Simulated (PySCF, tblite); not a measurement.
**C5H8BrGeN: geometry, infrared bands and NMR shifts**

Wanted: the infrared bands and NMR shifts of C5H8BrGeN (`[H]/N=C\[C@H]1[GeH2][CH2]/C1=C/Br`), by calculation.

The runs use tblite 0.8.0 and PySCF 2.14.0, with density-fitted response routines of our own; the level of theory stands in each step. All values are computed, except where a source is named. Atoms are numbered from 0 throughout.

### 1 The starting structure

16 atoms, charge 0, multiplicity 1; geometry from: force field or distance geometry start.

Bonds of the start (Å): N0–C1 1.29, C1–C2 1.51, C2–Ge3 1.93, Ge3–C4 1.92, C4–C5 1.51, C5–C6 1.35, C6–Br7 1.92, C5–C2 1.45, N0–H8 1.03, C1–H9 1.09, C2–H10 1.10, Ge3–H11 1.56, Ge3–H12 1.51, C4–H13 1.09, C4–H14 1.11, C6–H15 1.08.

### 2 Relaxing the molecule with GFN2-xTB

The job: settings as JSON, then the geometry in Å.

```
{"job": {"kind": "relax", "xc": "GFN2-xTB", "basis": "xTB"}, "charge": 0, "multiplicity": 1}
N     -0.983700     2.072500    -0.494800
C     -0.978400     1.455900     0.637100
C     -0.358800     0.084500     0.782900
Ge    -1.374400    -1.135900    -0.308200
C      0.492000    -1.572200    -0.280000
C      0.884300    -0.160600     0.070200
C      2.034300     0.484700    -0.234500
Br     2.361400     2.290500     0.324000
H     -0.556300     1.545400    -1.265000
H     -1.413600     1.939300     1.516700
H     -0.296400    -0.144400     1.855800
H     -2.296900    -2.027800     0.576100
H     -1.977900    -0.628800    -1.594700
H      0.733900    -2.337600     0.463500
H      0.913200    -1.843400    -1.270400
H      2.809700    -0.013100    -0.790200
```

Command:

```console
$ OMP_NUM_THREADS=1 python probes_run.py task.json out
```

The driver reads the jobs from task.json and runs them one after another.

The log of the run:

```text
step      E/eV     max force
  0    -641.74827    4.993
  1    -642.18391    2.432
  2    -642.32239    1.627
  3    -642.41916    0.910
  4    -642.51465    0.544
  5    -642.54512    0.587
  6    -642.57068    0.406
  7    -642.59612    0.460
  8    -642.61645    0.523
  9    -642.63362    0.374
 10    -642.64385    0.262
 11    -642.65121    0.230
 12    -642.65959    0.257
 13    -642.66748    0.224
 14    -642.67304    0.157
 15    -642.67677    0.158
 16    -642.67963    0.164
 17    -642.68202    0.128
 18    -642.68368    0.083
 19    -642.68483    0.077
 20    -642.68605    0.088
 21    -642.68749    0.102
 22    -642.68883    0.081
 23    -642.68991    0.069
 24    -642.69086    0.085
 25    -642.69182    0.077
 26    -642.69273    0.075
 27    -642.69357    0.073
 28    -642.69441    0.079
 29    -642.69539    0.086
 30    -642.69650    0.085
 31    -642.69765    0.095
 32    -642.69883    0.090
 33    -642.70019    0.091
 34    -642.70175    0.104
 35    -642.70332    0.092
 36    -642.70482    0.105
 37    -642.70648    0.098
 38    -642.70856    0.127
 39    -642.71079    0.142
 40    -642.71254    0.116
 41    -642.71365    0.091
 42    -642.71454    0.079
 43    -642.71566    0.112
 44    -642.71703    0.105
 45    -642.71845    0.090
 46    -642.71974    0.096
 47    -642.72097    0.085
 48    -642.72225    0.085
 49    -642.72363    0.118
 50    -642.72528    0.143
 51    -642.72734    0.136
 52    -642.72976    0.163
 53    -642.73175    0.147
 54    -642.73416    0.185
 55    -642.73614    0.150
 56    -642.73947    0.143
 57    -642.74127    0.162
 58    -642.74483    0.151
 59    -642.74712    0.145
 60    -642.74927    0.117
 61    -642.75075    0.145
 62    -642.75247    0.147
 63    -642.75425    0.107
 64    -642.75651    0.084
 65    -642.75749    0.090
 66    -642.75877    0.072
 67    -642.75966    0.082
 68    -642.76044    0.099
 69    -642.76164    0.120
 70    -642.76297    0.100
 71    -642.76557    0.070
 72    -642.76617    0.073
 73    -642.76793    0.080
 74    -642.76941    0.092
 75    -642.77137    0.116
 76    -642.77305    0.122
 77    -642.77347    0.142
 78    -642.77458    0.067
 79    -642.77490    0.042
 80    -642.77523    0.037
 81    -642.77542    0.035
 82    -642.77566    0.042
 83    -642.77591    0.043
 84    -642.77624    0.050
 85    -642.77667    0.053
 86    -642.77717    0.041
 87    -642.77769    0.049
 88    -642.77828    0.055
 89    -642.77906    0.072
 90    -642.78015    0.073
 91    -642.78144    0.080
 92    -642.78261    0.082
 93    -642.78288    0.086
 94    -642.78369    0.060
 95    -642.78396    0.049
 96    -642.78430    0.031
 97    -642.78446    0.039
 98    -642.78469    0.040
 99    -642.78488    0.034
100    -642.78502    0.026
101    -642.78512    0.027
102    -642.78520    0.027
103    -642.78527    0.024
104    -642.78533    0.017
105    -642.78540    0.020
106    -642.78545    0.016
107    -642.78548    0.014
108    -642.78550    0.014
109    -642.78553    0.014
110    -642.78557    0.019
111    -642.78564    0.022
112    -642.78574    0.031
113    -642.78587    0.032
114    -642.78601    0.025
115    -642.78612    0.022
116    -642.78617    0.022
117    -642.78621    0.018
118    -642.78625    0.013
119    -642.78629    0.016
120    -642.78635    0.013
121    -642.78640    0.015
122    -642.78645    0.013
123    -642.78648    0.014
124    -642.78651    0.014
125    -642.78654    0.014
126    -642.78659    0.021
127    -642.78665    0.023
128    -642.78671    0.017
129    -642.78675    0.010
130    -642.78677    0.009
```

Step by step: (not every step is listed)

```csv
step,energy from step 0 (eV),largest force (eV/Å)
0,0.0000,4.9931
1,-0.4356,2.4324
2,-0.5741,1.6275
3,-0.6709,0.9100
4,-0.7664,0.5439
5,-0.7968,0.5874
6,-0.8224,0.4060
7,-0.8478,0.4601
8,-0.8682,0.5229
19,-0.9366,0.0775
30,-0.9482,0.0846
41,-0.9654,0.0910
52,-0.9815,0.1631
63,-1.0060,0.1073
74,-1.0211,0.0917
85,-1.0284,0.0528
96,-1.0360,0.0313
107,-1.0372,0.0136
118,-1.0380,0.0129
125,-1.0383,0.0136
126,-1.0383,0.0208
127,-1.0384,0.0232
128,-1.0384,0.0168
129,-1.0385,0.0102
130,-1.0385,0.0094
```

Close pairs (by a distance rule), those that changed most:

```csv
bond,before (Å),after (Å),change (Å)
C2–Ge3,1.926,2.023,+0.096
Ge3–C4,1.917,1.997,+0.080
C2–C5,1.454,1.505,+0.051
Ge3–H11,1.558,1.508,-0.050
N0–C1,1.289,1.254,-0.035
C5–C6,1.353,1.321,-0.032
C1–C2,1.512,1.492,-0.020
C4–H14,1.110,1.092,-0.018
```

The next job starts from the end point, and lists it.

### 3 Harmonic vibrations with GFN2-xTB

The job: settings as JSON, then the geometry in Å.

```
{"job": {"kind": "ir", "xc": "GFN2-xTB", "basis": "xTB"}, "charge": 0, "multiplicity": 1}
N     -0.716585     2.098925    -0.958620
C     -1.034103     1.539502     0.117533
C     -0.437250     0.332162     0.758752
Ge    -1.390723    -1.356039     0.181923
C      0.361291    -1.349595    -0.776889
C      0.803622    -0.194848     0.089504
C      2.045496     0.221161     0.261783
Br     2.493906     1.657015     1.427189
H      0.089816     1.693878    -1.435069
H     -1.881250     1.965104     0.651617
H     -0.312931     0.508885     1.828664
H     -1.571305    -2.409681     1.246030
H     -2.657656    -1.222645    -0.622669
H      1.025287    -2.211288    -0.730534
H      0.273572    -1.047621    -1.822454
H      2.901215    -0.215971    -0.228171
```

The log of the run:

```text
mode    cm-1     km/mol
  1      33.0      0.65
  2      74.7      0.28
  3     100.4      0.95
  4     142.5      2.88
  5     187.4      5.13
  6     196.0      0.38
  7     272.2      0.82
  8     372.6     14.37
  9     391.7     15.04
 10     438.1     13.59
 11     461.8      3.12
 12     542.8     59.97
 13     568.0    110.53
 14     614.0      6.05
 15     671.3     13.52
 16     686.9      5.36
 17     733.9     33.79
 18     766.7     23.28
 19     776.3     85.77
 20     797.9    252.14
 21     865.9      3.69
 22     988.6     71.08
 23    1024.0      7.99
 24    1043.9     11.63
 25    1070.3     28.60
 26    1120.6     11.24
 27    1141.2     20.20
 28    1166.3     51.98
 29    1215.1     45.11
 30    1248.1     59.54
 31    1342.2     53.54
 32    1414.7      6.64
 33    1687.1     21.81
 34    1715.6    191.58
 35    1901.6    256.36
 36    1990.2    481.35
 37    2940.8     11.27
 38    2944.2     19.26
 39    2980.4     35.61
 40    2983.9     25.04
 41    3078.5     11.24
 42    3300.2     18.16
```

The strongest bands and the atoms that carry them (share of the mass-weighted mode):

```csv
cm⁻¹,km/mol,atoms
543,60.0,"H12 34 %, H11 23 %, C4 17 %, C2 12 %"
568,110.5,"H11 24 %, C4 17 %, H12 13 %, Ge3 13 %"
776,85.8,"H15 38 %, H12 12 %"
798,252.1,"H11 42 %, H12 37 %"
989,71.1,"H10 35 %, C2 34 %, C1 12 %"
1716,191.6,"C1 57 %, N0 38 %"
1902,256.4,"H11 56 %, H12 42 %"
1990,481.4,"H12 56 %, H11 42 %"
```

### 4 Nuclear shieldings: PBE0/pcSseg-1

The job, as its differences from that of step 3:

```diff
@@ -1,2 +1,2 @@
-{"job": {"kind": "ir", "xc": "GFN2-xTB", "basis": "xTB"}, "charge": 0, "multiplicity": 1}
+{"job": {"kind": "nmr", "xc": "PBE0", "basis": "pcSseg-1"}, "charge": 0, "multiplicity": 1}
 N     -0.716585     2.098925    -0.958620
```

Level: GIAO PBE0/pcSseg-1 NMR shielding, non-relativistic, gas phase.

The log of the run:

```text
coarse grid: 65544 points
cycle   1  E = -4899.7002575246  dE = -7.624e-01  |g| = 1.174e+00  |ddm| = 4.060e+00
cycle   2  E = -4899.6049988859  dE =  9.526e-02  |g| = 1.190e+00  |ddm| = 1.516e+00
cycle   3  E = -4899.7845694745  dE = -1.796e-01  |g| = 3.114e-01  |ddm| = 1.167e+00
cycle   4  E = -4899.8032541766  dE = -1.868e-02  |g| = 1.128e-01  |ddm| = 3.336e-01
cycle   5  E = -4899.8055058049  dE = -2.252e-03  |g| = 2.081e-02  |ddm| = 9.974e-02
cycle   6  E = -4899.8055742524  dE = -6.845e-05  |g| = 8.174e-03  |ddm| = 2.517e-02
cycle   7  E = -4899.8055897377  dE = -1.549e-05  |g| = 2.648e-03  |ddm| = 1.091e-02
cycle   8  E = -4899.8055911114  dE = -1.374e-06  |g| = 7.880e-04  |ddm| = 2.771e-03
final grid: 136120 points
cycle   9  E = -4899.8055670697  dE =  2.227e-07  |g| = 1.341e-03  |ddm| = 3.002e-03
cycle  10  E = -4899.8055660121  dE =  1.058e-06  |g| = 2.455e-03  |ddm| = 3.508e-03
cycle  11  E = -4899.8055675167  dE = -1.505e-06  |g| = 2.081e-04  |ddm| = 2.279e-03
cycle  12  E = -4899.8055675271  dE = -1.049e-08  |g| = 3.182e-05  |ddm| = 2.457e-04
cycle  13  E = -4899.8055675273  dE = -2.128e-10  |g| = 5.399e-06  |ddm| = 4.003e-05
converged SCF energy = -4899.8055675273

GIAO shielding tensors (ppm)
atom      isotropic    diamagn.    paramagn.     s11        s22        s33       span
  0 N      -68.764     325.294    -394.058   -390.773    -75.594    260.075    650.848
  1 C       16.673     249.316    -232.643   -103.641     27.966    125.693    229.333
  2 C      132.287     251.177    -118.890    109.539    131.849    155.472     45.933
  3 Ge    1483.997    2755.891   -1271.894   1387.825   1517.805   1546.361    158.536
  4 C      163.658     248.222     -84.563    142.356    154.369    194.249     51.893
  5 C       37.249     261.695    -224.447    -70.619     49.548    132.818    203.437
  6 C       58.825     247.990    -189.165    -38.570     95.494    119.550    158.120
  7 Br    2113.524    3123.424   -1009.900   1556.506   2027.323   2756.741   1200.235
  8 H       20.902      35.244     -14.342      9.462     24.841     28.403     18.941
  9 H       23.831      28.406      -4.575     21.529     22.262     27.702      6.173
 10 H       27.793      31.916      -4.123     23.742     28.838     30.797      7.055
 11 H       26.924      28.900      -1.976     20.852     21.719     38.202     17.350
 12 H       27.158      28.514      -1.356     20.969     21.958     38.548     17.579
 13 H       29.124      30.096      -0.972     24.645     27.337     35.390     10.745
 14 H       28.972      29.719      -0.747     25.182     27.099     34.636      9.453
 15 H       25.237      30.520      -5.283     20.003     26.816     28.892      8.889
```

It took 1.9 min on 1 thread of Arm Neoverse N1, shared host; peak memory 0.99 GiB.

The references, computed at this level on geometries of the same kind, shield at (ppm): 1H TMS 31.72, 13C TMS 186.9, 15N NH3 267.7, 73Ge GeMe4 1331, 79Br HBr 2622. Their shielding less the atom's gives the shift. The references are single molecules in the gas phase, so shifts against H2O, NH3, PH3, H3PO4 or CFCl3 are not on the usual liquid scales and can be off by tens of ppm.

```csv
atoms,environment,σ (ppm),δ (ppm)
C1,C=N carbon,16.7,170.3
C5,fully substituted alkene carbon,37.2,149.7
C6,alkene CH,58.8,128.1
C2,allylic sp3 CH bonded to Ge,132.3,54.6
C4,allylic sp3 CH2 bonded to Ge,163.7,23.3
H8,hydrogen on an imine nitrogen,20.90,10.82
H9,hydrogen on a C=N carbon,23.83,7.89
H15,hydrogen on an alkene CH,25.24,6.48
H11,"hydrogen on a germanium bonded to 2 C, in a 4-membered ring",26.92,4.79
H12,"hydrogen on a germanium bonded to 2 C, in a 4-membered ring",27.16,4.56
H10,hydrogen on an allylic sp3 CH bonded to Ge,27.79,3.92
H14,hydrogen on an allylic sp3 CH2 bonded to Ge,28.97,2.74
H13,hydrogen on an allylic sp3 CH2 bonded to Ge,29.12,2.59
N0,imine nitrogen,-68.8,336.5
Ge3,"germanium bonded to 2 C, 2 H, in a 4-membered ring",1484,-153
Br7,bromine bonded to C,2114,509
```

Charges from the same density, by scheme (e):

```csv
atoms,Mulliken,IAO,Hirshfeld,ESP fit
N0,-0.34,-0.44,-0.25,-0.79
C1,0.12,0.05,0.04,0.41
C2,-0.45,-0.38,-0.11,-0.45
Ge3,0.46,0.63,0.36,0.40
C4,-0.33,-0.50,-0.15,-0.46
C5,-0.18,0.00,-0.01,0.50
C6,-0.05,-0.24,-0.06,-0.61
Br7,-0.10,0.00,-0.02,0.01
```

Mayer bond orders: N0–C1 2.07, C1–C2 0.95, C2–Ge3 0.87, Ge3–C4 0.94, C4–C5 0.98, C5–C6 1.81, C6–Br7 1.08, C5–C2 0.92.

Ring of atoms C2, Ge3, C4, C5: NICS(0) 1.1, NICS(1) -1.3, NICS(1)zz 4.5 ppm (means of both faces).

Orbitals, density, ELF and potential are computed afterwards from the orbital file.

Frontier orbitals at PBE0/pcSseg-1, with the share of their density that lies nearest to each atom:

```csv
orbital,energy (eV),lies on
HOMO,-7.09,"Br7 25 %; N0 19 %; C5, C6 about 14 % each"
LUMO,-0.58,"C5, C6 about 27 % each; H15 8 %; Br7 6 %"
```

ELF in a plane through or near 6 of the atoms.

Ten even steps from ' ' (0.00) to '@' (1.00):
```
                                                        
                                                        
                                                        
                          ..==@@@@##..                  
                      ....==%%@@@@@@==                  
            ..      ..====**@@@@@@@@--                  
      ..--++++++..    ==**::..**##--                    
    ..==**######==    ..++%%%%##--      ..--::          
    --**%%%%%%##==..    --****##**==--==%%@@%%**..      
    ==**####**++++======%%%%******::..--%%@@@@%%::      
    --++**++==++**++%%++::**++::::==**--++%%%%**..      
      ....  ..++--****++..****------##--::==::..        
            ++@@@@%%====**##****%%==::::::..            
          ..@@@@@@%%..  ..++####++==--::..              
            ++%%%%--    ++@@@@@@==..                    
                        **@@@@@@--                      
                        ::**##++                        
                                                        
                                                        
                                                        
```
The map spans 11.3 Å across and 10.6 Å up, centred on the molecule. Atoms in the plane (x, y in Å): C1 (0.2, 1.8), Ge3 (1.9, -0.5), C5 (-0.6, -0.5), C6 (-1.9, -0.7), H9 (0.7, 2.7), H15 (-2.4, -1.6).

On the surface of density 0.002 e/bohr³ the electrostatic potential runs from -1.98 V near N0 to 1.40 V near Ge3.

### 5 What came out

```
                                 quantity                                                value
strongest single infrared mode (GFN2-xTB)                                1990 cm⁻¹, 481 km/mol
             zero-point energy (GFN2-xTB)                                        68.6 kcal/mol
   13C shifts against TMS (PBE0/pcSseg-1)                  170.3, 149.7, 128.1, 54.6, 23.3 ppm
    1H shifts against TMS (PBE0/pcSseg-1)  10.82, 7.89, 6.48, 4.79, 4.56, 3.92, 2.74, 2.59 ppm
   15N shifts against NH3 (PBE0/pcSseg-1)                                            336.5 ppm
73Ge shifts against GeMe4 (PBE0/pcSseg-1)                                             -153 ppm
  79Br shifts against HBr (PBE0/pcSseg-1)                                              509 ppm
    surface potential, least and greatest                                   -1.98 V and 1.40 V
```

**Reading.** The optimisation took 130 steps and gained 1.038 eV; among the close pairs (by a distance rule), C2–Ge3 changed most, from 1.926 to 2.023 Å. All 42 modes are real, so the xTB geometry is a minimum. The strongest single mode, at 1990 cm⁻¹, moves mainly H12 and H11. GFN2-xTB is a fitted tight-binding method: band positions and strengths are rough. Its intensities can rank the bands wrongly. C6 stands next to heavy halogen, whose spin-orbit shielding this run leaves out, so the computed shift lies too far downfield, most of all for carbon beside Br or I. At PBE0/pcSseg-1: The largest span, 1200 ppm, is at Br7, where the paramagnetic term is -1010 ppm. By nearest atom (PBE0/pcSseg-1), the HOMO sits on Br7 25 %; N0 19 % and the LUMO on C5, C6 about 27 % each; H15 8 %. Spin-orbit coupling is left out, which matters for shieldings and couplings at and beside the heavy atoms.
